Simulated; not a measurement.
**ZrInF3: what a guessed cell relaxes into**

Aim: relax a trial structure of ZrInF3 and see where it ends.

Method: DFT PBE, scalar-relativistic, plane waves, PAW.

### Step 1. The structure to begin with

The structure is cubic, space group Pm-3m (No. 221). The conventional cell has a = 4.302 Å, b = 4.302 Å, c = 4.302 Å, α = 90.00°, β = 90.00°, γ = 90.00°. Zr (site symmetry m-3m) has 12 F at 3.04 Å as nearest neighbours. Around In (site symmetry m-3m) lie 6 F at 2.15 Å. F (site symmetry 4/mmm) has 2 In at 2.15 Å and 4 Zr at 3.04 Å as nearest neighbours.

As a file:

```
Zr In F
1.0
     4.30203    0.00000    0.00000
     0.00000    4.30203    0.00000
     0.00000    0.00000    4.30203
Zr In F
1 1 3
Direct
  0.00000 0.00000 0.00000
  0.50000 0.50000 0.50000
  0.50000 0.50000 0.00000
  0.00000 0.50000 0.50000
  0.50000 0.00000 0.50000
```

A structure generator made this guess: species swapped into a database cell of Ce3InC (Pm-3m, No. 221), with F on the Ce sites, Zr on the In sites and In on the C sites. The dimensions are guesses.

### Step 2. A first look at the guess

Contents of input.yaml:

```yaml
crystal:
  lattice:
    - [4.30203387, 0.0, 0.0]
    - [0.0, 4.30203387, 0.0]
    - [0.0, 0.0, 4.30203387]
  atoms:
    - { symbol: Zr, position: [0.0, 0.0, 0.0] }
    - { symbol: In, position: [0.5, 0.5, 0.5] }
    - { symbol: F, position: [0.5, 0.5, 0.0] }
    - { symbol: F, position: [0.0, 0.5, 0.5] }
    - { symbol: F, position: [0.5, 0.0, 0.5] }
basis:
  ecutwfc: 420
kpoints:
  mp_grid: { grid: [4, 4, 4] }
hamiltonian:
  xc: pbe
scf:
  occupations: { method: gaussian, width: 0.1 }
  lower_state_search: "off"
output:
  forces: true
  stress: true
  eigenvalues: true
```

On the command line:

```
dft run input.yaml --threads 1 --pin off --max-ram 2560MiB --backend cpu --events-out ev --progress --plain --runs-dir out
```

Output (excerpt; [...] marks lines left out):

```text
[...]
SCF converged after 8 iterations
Free energy (F): -12203.698296 eV
[...]
E sigma→0 (E₀):  -12203.672369 eV
Entropy (-TS):   -0.051854 eV (-10.371 meV/atom)
Fermi energy:    10.454243 eV
[...]
--- Forces (eV/Å), atoms counted from 1 ---
  atom   1  Zr    -0.00000000     0.00000000     0.00000000
  atom   2  In     0.00000000    -0.00000000     0.00000000
  atom   3  F      0.00000000    -0.00000000     0.00000000
  atom   4  F      0.00000000     0.00000000    -0.00000000
  atom   5  F     -0.00000000    -0.00000000    -0.00000000
[...]
--- Stress (GPa, compression-positive) ---
        9.823391       0.000000       0.000000
        0.000000       9.823391       0.000000
        0.000000       0.000000       9.823391
  P = ⅓ Tr σ = 9.8234 GPa (98.234 kbar)
--- Band table (eV; the first three rows and the last of 10) ---
  k-point 0: bands = ["-40.0991", "-18.0947", "-18.0947", "-18.0947", "-15.6247", "-15.2733", "-15.2733", "-4.9620", "-4.9620", "-4.9620", "-4.5263", "-4.5263", "1.6467", "1.6467", "1.6467", "3.6567", "3.6567", "3.6567", "3.6768", "3.6768", "3.6768", "6.8576", "9.6813", "9.6813", [...]
[...]
```

Run time: 1.4 s. Hardware: 1 thread of Arm Neoverse V2, shared host; peak memory 0.33 GiB.

From the probe: pressure 9.8 GPa, largest force 0.00 eV/Å, gap on this mesh none (metal). A guess like this is first relaxed loosely on the coarse mesh.

### Step 3. Rough relaxation on the coarse mesh

input.yaml: that of step 2 with these lines changed.

```diff
@@ -24 +24,6 @@
   eigenvalues: true
+relax:
+  adjacent_minimum: "off"
+  f_tol: 0.04
+  max_steps: 70
+  cell: { stress_tol: 0.4 }
```

On the command line:

```
dft run input.yaml --threads 1 --pin off --max-ram 2560MiB --backend cpu --events-out ev --progress --plain --runs-dir out
```

Output:

```text
Warning: RAYON_NUM_THREADS=1 ignored (pool sized by the plan → 1); use --threads N
Engine: dft, aarch64-unknown-linux-gnu
Pseudopotentials: kind: paw
Pseudopotential: Zr, paw, valence charge 12, recommended cutoff 420 eV (normal), Zr.paw
Pseudopotential: In, paw, valence charge 13, recommended cutoff 420 eV (normal), In.paw
Pseudopotential: F, paw, valence charge 7, recommended cutoff 420 eV (normal), F.paw
Functional definition: PBE
  parameter kappa = 0.804
  parameter beta = 0.06672455060314922
  exchange = pbe_x(kappa = kappa, mu = beta*pi^2/3)
  correlation = pbe_c(beta = beta)
Crystal: 5 atoms, lattice volume = 79.620 Å³
Basis set: ecut = 420 eV, 1551 PW (Γ), exchange–correlation on 60×60×60 points (8 copies of the dense FFT grid, shifted against one another)
Bands: 28, of which v1, the nominal top of the filled ones, is band 23 counted from 1 (22 counted from 0)
Symmetry: 48 space group operations
Space group: Pm-3m (ITA 221), of the structure as read, at distance tolerance 4.3e-5 Å
k-points: 10 of 64
Non-local potential: Zr, projectors of the file, l = 0: 3, l = 1: 2, l = 2: 2, l = 3: 2
Non-local potential: In, projectors of the file, l = 0: 2, l = 1: 2, l = 2: 2, l = 3: 2
Non-local potential: F, projectors of the file, l = 0: 2, l = 1: 2, l = 2: 1
PAW form: soft (Blöchl's): semilocal exchange-correlation on the pseudo side does not see the compensation charge
PAW one-centre angular grid: Zr, 590 points (default); XC on 64 Gauss nodes
PAW one-centre angular grid: In, 590 points (default); XC on 64 Gauss nodes
PAW one-centre angular grid: F, 110 points (default); XC on 64 Gauss nodes
Initial density: superposition of atomic densities (neutral atoms: chi_scale 0, normalization atom), corrected by the library's trained network
Initial wavefunctions: pseudopotential atomic-orbital guess
Functional: x = pbe(κ = 0.804, μ = 0.2195149727645171), c = pbe(β = 0.06672455060314922)
SCF iter   1: F=—  HF=-12203.727993 eV  |F-HF|=—  |Δ(HF+E_count)|=         —  Δρ=9.49e-3  dr2=1.64e-1  ethr=1.77e-3  ⟨swp⟩=5.5  Hψ=1147  notcnv=0
preconditioner: auto → Kerker (q_TF=auto, 2.490 Å⁻¹)  [metal: Δε(μ)=0.021 eV  Ē_g=10.255 eV  σ=0.100 eV  W_gap=0.12  n_scr=18 (ndim 8)  ℏωp=23.5 eV  f_vac=0.000  D(μ)=9.60/eV (n_scr^D=146)]
SCF iter   2: F=—  HF=-12203.703644 eV  |F-HF|=—  |Δ(HF+E_count)|=   2.43e-2  Δρ=4.64e-3  dr2=2.42e-2  ethr=3.56e-4  ⟨swp⟩=1.5  Hψ=370  notcnv=0
SCF iter   3: F=—  HF=-12203.699834 eV  |F-HF|=—  |Δ(HF+E_count)|=   3.81e-3  Δρ=2.03e-3  dr2=7.02e-3  ethr=5.26e-5  ⟨swp⟩=2.6  Hψ=446  notcnv=0
SCF iter   4: F=—  HF=-12203.698888 eV  |F-HF|=—  |Δ(HF+E_count)|=   9.47e-4  Δρ=8.28e-4  dr2=6.80e-4  ethr=1.53e-5  ⟨swp⟩=1.7  Hψ=291  notcnv=0
SCF iter   5: F=—  HF=-12203.698876 eV  |F-HF|=—  |Δ(HF+E_count)|=   1.21e-5  Δρ=1.77e-4  dr2=2.69e-5  ethr=1.48e-6  ⟨swp⟩=2.0  Hψ=502  notcnv=0
SCF iter   6: F=—  HF=-12203.698294 eV  |F-HF|=—  |Δ(HF+E_count)|=   5.81e-4  Δρ=6.27e-5  dr2=4.13e-6  ethr=5.85e-8  ⟨swp⟩=2.0  Hψ=438  notcnv=0
SCF iter   7: F=—  HF=-12203.698295 eV  |F-HF|=—  |Δ(HF+E_count)|=   1.17e-6  Δρ=1.97e-5  dr2=3.35e-7  ethr=8.99e-9  ⟨swp⟩=2.0  Hψ=431  notcnv=0
SCF iter   8: F=-12203.698296 eV  HF=-12203.698296 eV  |F-HF|=5.89e-9  |Δ(HF+E_count)|=   1.54e-7  Δρ=3.55e-6  dr2=6.12e-9  ethr=2.17e-10  ⟨swp⟩=5.2  Hψ=1136  notcnv=0
SCF 1 converged in 8 iterations: F = -12203.698296 eV  dr2 = 6.12e-9
relax step   1: F+E_penalty+E_count = -12203.69829561 eV  Δ(F+E_penalty+E_count) = +0.000e0 eV  max|allowed force component| = 2.188e-28 eV/Å  Δτ_max = 0.0000 Å  P = +9.823 GPa  Ω = 79.620 Å³  (8 SCF iters, dr2 threshold 1.00e-7 eV, accepted)
Crystal: 5 atoms, lattice volume = 88.912 Å³
Basis set: ecut = 420 eV, 1743 PW (Γ), exchange–correlation on 60×60×60 points (8 copies of the dense FFT grid, shifted against one another)
Initial density: handed on by an earlier stage of this run
Initial wavefunctions: those handed on with the density
iter 1 solved again at ethr=2.44e-3 eV; its pass at ethr=3.10e-3 eV (dr2=1.12e0 eV) is discarded
SCF iter   1: F=—  HF=-12204.137056 eV  |F-HF|=—  |Δ(HF+E_count)|=         —  Δρ=2.26e-2  dr2=1.12e0  ethr=2.44e-3  ⟨swp⟩=1.0  Hψ=1422  notcnv=0
preconditioner: auto → Kerker (q_TF=auto, 2.445 Å⁻¹)  [metal: Δε(μ)=0.072 eV  Ē_g=9.823 eV  σ=0.100 eV  W_gap=0.38  n_scr=26 (ndim 8)  ℏωp=22.3 eV  f_vac=0.000  D(μ)=7.03/eV (n_scr^D=80)]
SCF iter   2: F=—  HF=-12203.948234 eV  |F-HF|=—  |Δ(HF+E_count)|=   1.89e-1  Δρ=1.05e-2  dr2=9.38e-2  ethr=2.44e-3  ⟨swp⟩=2.0  Hψ=354  notcnv=0
SCF iter   3: F=—  HF=-12203.928798 eV  |F-HF|=—  |Δ(HF+E_count)|=   1.94e-2  Δρ=4.26e-3  dr2=2.83e-2  ethr=2.04e-4  ⟨swp⟩=1.3  Hψ=363  notcnv=0
SCF iter   4: F=—  HF=-12203.923316 eV  |F-HF|=—  |Δ(HF+E_count)|=   5.48e-3  Δρ=1.32e-3  dr2=1.54e-3  ethr=6.16e-5  ⟨swp⟩=1.9  Hψ=299  notcnv=0
SCF iter   5: F=—  HF=-12203.923675 eV  |F-HF|=—  |Δ(HF+E_count)|=   3.59e-4  Δρ=2.92e-4  dr2=7.73e-5  ethr=3.35e-6  ⟨swp⟩=2.3  Hψ=490  notcnv=0
SCF iter   6: F=—  HF=-12203.923974 eV  |F-HF|=—  |Δ(HF+E_count)|=   2.98e-4  Δρ=7.69e-5  dr2=7.27e-6  ethr=1.68e-7  ⟨swp⟩=2.7  Hψ=496  notcnv=0
SCF iter   7: F=—  HF=-12203.923974 eV  |F-HF|=—  |Δ(HF+E_count)|=   4.47e-8  Δρ=2.58e-5  dr2=1.04e-6  ethr=1.58e-8  ⟨swp⟩=2.7  Hψ=499  notcnv=0
SCF iter   8: F=-12203.923974 eV  HF=-12203.923974 eV  |F-HF|=5.54e-9  |Δ(HF+E_count)|=   7.97e-8  Δρ=8.10e-6  dr2=5.16e-8  ethr=1.09e-9  ⟨swp⟩=5.5  Hψ=1086  notcnv=0
SCF 2 converged in 8 iterations: F = -12203.923974 eV  dr2 = 5.16e-8
relax step   2: F+E_penalty+E_count = -12203.92397354 eV  Δ(F+E_penalty+E_count) = -2.257e-1 eV  max|allowed force component| = 1.035e-28 eV/Å  Δτ_max = 0.0000 Å  P = -0.294 GPa  Ω = 88.912 Å³  energy of the carried Pulay correction = -2.758e-2 eV  (8 SCF iters, dr2 threshold 5.00e-7 eV, accepted)
Initial wavefunctions: pseudopotential atomic-orbital guess (no wavefunctions were taken with the density)
iter 1 solved again at ethr=9.12e-7 eV; its pass at ethr=3.10e-3 eV (dr2=4.20e-4 eV) is discarded
SCF iter   1: F=—  HF=-12203.977534 eV  |F-HF|=—  |Δ(HF+E_count)|=         —  Δρ=1.52e-3  dr2=3.35e-4  ethr=9.12e-7  ⟨swp⟩=2.8  Hψ=1703  notcnv=0
preconditioner: auto → Kerker (q_TF=auto, 2.445 Å⁻¹)  [metal: Δε(μ)=0.075 eV  Ē_g=9.391 eV  σ=0.100 eV  W_gap=0.36  n_scr=26 (ndim 8)  ℏωp=22.3 eV  f_vac=0.000  D(μ)=10.08/eV (n_scr^D=146)]
SCF iter   2: F=—  HF=-12203.977866 eV  |F-HF|=—  |Δ(HF+E_count)|=   3.32e-4  Δρ=6.36e-4  dr2=5.27e-5  ethr=7.28e-7  ⟨swp⟩=2.0  Hψ=454  notcnv=0
SCF iter   3: F=—  HF=-12203.978228 eV  |F-HF|=—  |Δ(HF+E_count)|=   3.62e-4  Δρ=1.93e-4  dr2=8.65e-6  ethr=1.15e-7  ⟨swp⟩=2.0  Hψ=417  notcnv=0
SCF iter   4: F=—  HF=-12203.978247 eV  |F-HF|=—  |Δ(HF+E_count)|=   1.91e-5  Δρ=1.24e-5  dr2=1.08e-7  ethr=1.88e-8  ⟨swp⟩=2.1  Hψ=380  notcnv=0
SCF iter   5: F=—  HF=-12203.978243 eV  |F-HF|=—  |Δ(HF+E_count)|=   4.64e-6  Δρ=3.78e-6  dr2=2.02e-8  ethr=2.35e-10  ⟨swp⟩=2.8  Hψ=459  notcnv=0
SCF iter   6: F=-12203.978243 eV  HF=-12203.978243 eV  |F-HF|=8.62e-10  |Δ(HF+E_count)|=   3.77e-9  Δρ=1.43e-6  dr2=2.31e-9  ethr=6.96e-12  ⟨swp⟩=2.9  Hψ=1086  notcnv=0
SCF 3 converged in 6 iterations: F = -12203.978243 eV  dr2 = 2.31e-9
relax step   3: F+E_penalty+E_count = -12203.97824286 eV  Δ(F+E_penalty+E_count) = -5.427e-2 eV  max|allowed force component| = 5.753e-29 eV/Å  Δτ_max = 0.0000 Å  P = +0.727 GPa  Ω = 88.912 Å³  stress off target by 7.27e-1 GPa  SCF on the basis re-selected at this cell (its energy is not comparable with the rows above)  (6 SCF iters)
basis re-selected at this cell: Δ(F+E_penalty+E_count) = -5.427e-2 eV, ΔP = +1.022 GPa vs the last step (what re-selecting the basis moved, of the pressure what is left beyond the Pulay correction that the steps carried, after the strain that the cell walked since its last selection, with what the two solves' SCF thresholds leave and, on support functions, any second-order correction that the steps lacked; it is no measure of the basis error at this ecutwfc). This SCF's stress stands 7.27e-1 GPa from its target on what of the cell is left free (relax.cell.stress_tol is 4.00e-1 GPa) and its largest allowed force component is 5.75e-29 eV/Å (relax.f_tol is 4.00e-2 eV/Å): not within both, so this SCF does not close the relaxation
Crystal: 5 atoms, lattice volume = 89.658 Å³
iter 1 solved again at ethr=1.36e-5 eV; its pass at ethr=3.10e-3 eV (dr2=6.26e-3 eV) is discarded
SCF iter   1: F=—  HF=-12203.979076 eV  |F-HF|=—  |Δ(HF+E_count)|=         —  Δρ=1.72e-3  dr2=6.24e-3  ethr=1.36e-5  ⟨swp⟩=1.0  Hψ=1065  notcnv=0
preconditioner: auto → Kerker (q_TF=auto, 2.441 Å⁻¹)  [metal: Δε(μ)=0.082 eV  Ē_g=9.374 eV  σ=0.100 eV  W_gap=0.39  n_scr=26 (ndim 8)  ℏωp=22.2 eV  f_vac=0.000  D(μ)=9.94/eV (n_scr^D=146)]
SCF iter   2: F=—  HF=-12203.978363 eV  |F-HF|=—  |Δ(HF+E_count)|=   7.13e-4  Δρ=8.58e-4  dr2=2.14e-3  ethr=1.36e-5  ⟨swp⟩=1.0  Hψ=280  notcnv=0
SCF iter   3: F=—  HF=-12203.977985 eV  |F-HF|=—  |Δ(HF+E_count)|=   3.78e-4  Δρ=2.19e-4  dr2=1.29e-4  ethr=4.65e-6  ⟨swp⟩=1.9  Hψ=299  notcnv=0
SCF iter   4: F=—  HF=-12203.978259 eV  |F-HF|=—  |Δ(HF+E_count)|=   2.74e-4  Δρ=8.03e-5  dr2=4.18e-6  ethr=2.80e-7  ⟨swp⟩=2.4  Hψ=411  notcnv=0
iter 5 did not close the SCF: its close was put off for the readings that it lacked (scf_convergence_deferred on its scf_iter line)
SCF iter   5: F=-12203.978260 eV  HF=-12203.978260 eV  |F-HF|=9.92e-8  |Δ(HF+E_count)|=   7.03e-7  Δρ=2.08e-5  dr2=2.96e-7  ethr=9.10e-9  ⟨swp⟩=3.0  Hψ=556  notcnv=0
SCF iter   6: F=-12203.978260 eV  HF=-12203.978260 eV  |F-HF|=5.74e-9  |Δ(HF+E_count)|=   4.94e-8  Δρ=4.89e-6  dr2=2.19e-8  ethr=6.44e-10  ⟨swp⟩=2.0  Hψ=949  notcnv=0
SCF 4 converged in 6 iterations: F = -12203.978260 eV  dr2 = 2.19e-8
relax step   4: F+E_penalty+E_count = -12203.97826023 eV  Δ(F+E_penalty+E_count) = -1.737e-5 eV  max|allowed force component| = 2.177e-29 eV/Å  Δτ_max = 0.0000 Å  P = +0.196 GPa  Ω = 89.658 Å³  energy of the carried Pulay correction = -2.121e-3 eV  (6 SCF iters, dr2 threshold 5.00e-7 eV, accepted)
iter 1 solved again at ethr=5.69e-8 eV; its pass at ethr=3.10e-3 eV (dr2=2.62e-5 eV) is discarded
SCF iter   1: F=—  HF=-12203.979893 eV  |F-HF|=—  |Δ(HF+E_count)|=         —  Δρ=7.47e-5  dr2=8.95e-7  ethr=5.69e-8  ⟨swp⟩=3.4  Hψ=1908  notcnv=0
preconditioner: auto → Kerker (q_TF=auto, 2.441 Å⁻¹)  [metal: Δε(μ)=0.075 eV  Ē_g=9.338 eV  σ=0.100 eV  W_gap=0.36  n_scr=26 (ndim 8)  ℏωp=22.2 eV  f_vac=0.000  D(μ)=10.08/eV (n_scr^D=146)]
SCF iter   2: F=—  HF=-12203.980193 eV  |F-HF|=—  |Δ(HF+E_count)|=   3.00e-4  Δρ=3.21e-5  dr2=2.09e-7  ethr=1.95e-9  ⟨swp⟩=2.8  Hψ=486  notcnv=0
SCF iter   3: F=—  HF=-12203.980193 eV  |F-HF|=—  |Δ(HF+E_count)|=   1.50e-7  Δρ=1.55e-5  dr2=5.77e-8  ethr=4.55e-10  ⟨swp⟩=1.0  Hψ=280  notcnv=0
iter 4 did not close the SCF: its close was put off for the readings that it lacked (scf_convergence_deferred on its scf_iter line)
SCF iter   4: F=-12203.980193 eV  HF=-12203.980193 eV  |F-HF|=2.29e-10  |Δ(HF+E_count)|=   4.07e-8  Δρ=7.28e-7  dr2=5.93e-10  ethr=1.25e-10  ⟨swp⟩=2.3  Hψ=421  notcnv=0
iter 5 did not close the SCF: its close was put off for the readings that it lacked (scf_convergence_deferred on its scf_iter line)
SCF iter   5: F=-12203.980193 eV  HF=-12203.980193 eV  |F-HF|=3.64e-12  |Δ(HF+E_count)|=  1.07e-10  Δρ=2.30e-7  dr2=3.32e-11  ethr=1.29e-12  ⟨swp⟩=2.0  Hψ=442  notcnv=0
SCF iter   6: F=-12203.980193 eV  HF=-12203.980193 eV  |F-HF|=1.82e-12  |Δ(HF+E_count)|=    0.00e0  Δρ=5.13e-8  dr2=3.19e-12  ethr=1.00e-12  ⟨swp⟩=2.0  Hψ=723  notcnv=0
SCF 5 converged in 6 iterations: F = -12203.980193 eV  dr2 = 3.19e-12
relax step   5: F+E_penalty+E_count = -12203.98019330 eV  Δ(F+E_penalty+E_count) = -1.933e-3 eV  max|allowed force component| = 1.904e-29 eV/Å  Δτ_max = 0.0000 Å  P = +0.204 GPa  Ω = 89.658 Å³  stress off target by 2.04e-1 GPa  SCF on the basis re-selected at this cell (its energy is not comparable with the rows above)  (6 SCF iters)
basis re-selected at this cell: Δ(F+E_penalty+E_count) = -1.933e-3 eV, ΔP = +0.009 GPa vs the last step (what re-selecting the basis moved, of the pressure what is left beyond the Pulay correction that the steps carried, after the strain that the cell walked since its last selection, with what the two solves' SCF thresholds leave and, on support functions, any second-order correction that the steps lacked; it is no measure of the basis error at this ecutwfc). This SCF's stress stands 2.04e-1 GPa from its target on what of the cell is left free (relax.cell.stress_tol is 4.00e-1 GPa) and its largest allowed force component is 1.90e-29 eV/Å (relax.f_tol is 4.00e-2 eV/Å): within both
SCF converged after 6 iterations
Free energy (F): -12203.980193 eV
Harris-Foulkes:  -12203.980193 eV  (|F-HF|=1.82e-12)
Internal energy: -12203.929785 eV  (E = F + TS)
E sigma→0 (E₀):  -12203.954989 eV
Entropy (-TS):   -0.050408 eV (-10.082 meV/atom)
Fermi energy:    8.675818 eV
--- Per-component energies (eV) ---
  E_band       = -295.702646
  E_kinetic    = 1189.258201
  E_local      = -3833.073620  (includes V_loc(G=0)·N_el)
  E_nonlocal   = 671.992363
  E_hartree    = 1425.091395
  E_xc         = -611.174315
  E_vxc        = -590.142804  (∫ρ·V_xc dr)
  E_paw        = -7711.977961  (= ΣΔE_a)
  E_vpaw       = -583.925635  (= ΣTr[D̂ρ^β])
  E_aug_tail   = 0.006151  (compensation charges beyond the density's cutoff)
  E_ewald      = -3334.051998
  E_smearing   = -0.050408  (= −TS)
  E_closure    = -0.000000  (closes the sum)
  Σ components = -12203.980193   (vs F -12203.980193, Δ=0.00e0)
--- Forces (eV/Å), atoms counted from 1 ---
  atom   1  Zr     0.00000000     0.00000000     0.00000000
  atom   2  In     0.00000000     0.00000000     0.00000000
  atom   3  F     -0.00000000    -0.00000000    -0.00000000
  atom   4  F     -0.00000000     0.00000000    -0.00000000
  atom   5  F      0.00000000     0.00000000     0.00000000
  max |Σ_I F_I| component: 4.73e-30 eV/Å
--- Stress (GPa, compression-positive) ---
        0.204089      -0.000000       0.000000
       -0.000000       0.204089       0.000000
       -0.000000       0.000000       0.204089
  P = ⅓ Tr σ = 0.2041 GPa (2.041 kbar)
--- Band table (eV; the first three rows and the last of 10) ---
  k-point 0: bands = ["-42.0785", "-20.0532", "-20.0532", "-20.0532", "-16.4024", "-16.1365", "-16.1365", "-6.3457", "-6.3457", "-6.3457", "-6.0440", "-6.0440", "0.9116", "0.9116", "0.9116", "2.6804", "2.6804", "2.6804", "2.6846", "2.6846", "2.6846", "5.1357", "8.0564", "8.0564", "9.0746", "9.0746", "9.0746", "9.4066"]
  k-point 1: bands = ["-42.0783", "-20.0626", "-20.0526", "-20.0526", "-16.3520", "-16.1351", "-16.1340", "-6.3598", "-6.3598", "-6.3452", "-6.2833", "-6.0439", "0.9797", "0.9797", "1.0128", "2.2092", "2.5698", "2.6337", "2.6337", "2.6542", "2.6542", "6.2791", "8.3043", "8.3370", "9.0983", "9.1871", "9.1871", "9.7872"]
  k-point 2: bands = ["-42.0782", "-20.0719", "-20.0521", "-20.0521", "-16.2973", "-16.1348", "-16.1336", "-6.5119", "-6.3739", "-6.3739", "-6.3447", "-6.0438", "1.0499", "1.0499", "1.1389", "1.8464", "2.4655", "2.5913", "2.5913", "2.6201", "2.6201", "7.9190", "8.2142", "8.5511", "9.1224", "9.2981", "9.2981", "10.0574"]
  k-point 9: bands = ["-42.0774", "-20.0632", "-20.0632", "-20.0632", "-16.1290", "-16.1290", "-16.1290", "-6.6787", "-6.6787", "-6.4050", "-6.4050", "-6.4050", "-1.0944", "1.9537", "1.9537", "1.9537", "3.0504", "3.0504", "3.0824", "3.0824", "3.0824", "8.2981", "8.2981", "8.2981", "9.4909", "9.4909", "10.5083", "11.1565"]
--- Relaxed structure (3 steps of the walk, 3 accepted, 2 SCFs on fresh bases) ---
  F+E_penalty+E_count = -12203.98019330 eV   max|allowed force component| = 1.904e-29 eV/Å   (the final SCF, on the basis selected at the relaxed cell)
  cell:  # Å, volume = 89.6582 Å³
    - [4.4757237208556475, 2.4395112628904986e-33, -4.172848212839011e-34]
    - [2.4395112628904986e-33, 4.4757237208556475, 0.0]
    - [-2.246918268451775e-34, 1.6049416203226965e-35, 4.4757237208556475]
  atoms:
    - { symbol: Zr, position: [-1.8623443726287467e-33, -3.4620504362959652e-34, -4.7752419811036656e-35] }
    - { symbol: In, position: [0.5, 0.5, 0.5] }
    - { symbol: F, position: [0.5, 0.5, 1.9100967924390236e-34] }
    - { symbol: F, position: [4.7752419811579564e-35, 0.5, 0.5] }
    - { symbol: F, position: [0.5, 2.5070020400761943e-34, 0.5] }
```

Wall time 7.4 s (1 thread of Arm Neoverse V2, shared host); peak memory 0.35 GiB.

The steps of the relaxation:

| step | energy from step 1 (eV/cell) | largest force component (eV/Å) | pressure (GPa) | volume (Å³) |
| --- | --- | --- | --- | --- |
| 1 | 0.0000 | 0.0000 | 9.82 | 79.62 |
| 2 | -0.2257 | 0.0000 | -0.29 | 88.91 |
| 3 | -0.2799 | 0.0000 | 0.73 | 88.91 |
| 4 | -0.2800 | 0.0000 | 0.20 | 89.66 |
| 5 | -0.2819 | 0.0000 | 0.20 | 89.66 |

Step 1 is the start. Steps 3, 5 each repeat the geometry before them on a plane-wave basis chosen anew, so the energy can jump there without any move.

|  | before | after | change |
| --- | --- | --- | --- |
| a (Å) | 4.302 | 4.476 | +4.0 % |
| b (Å) | 4.302 | 4.476 | +4.0 % |
| c (Å) | 4.302 | 4.476 | +4.0 % |
| volume (Å³/atom) | 15.92 | 17.93 | +12.6 % |
| shortest distance (Å) | 2.151 | 2.238 | +4.0 % |
| space group (0.01 Å) | Pm-3m | Pm-3m | same |

The run keeps the 48 symmetry operations of the start, so it could not have lowered the symmetry.

[end of part 1 of 2]
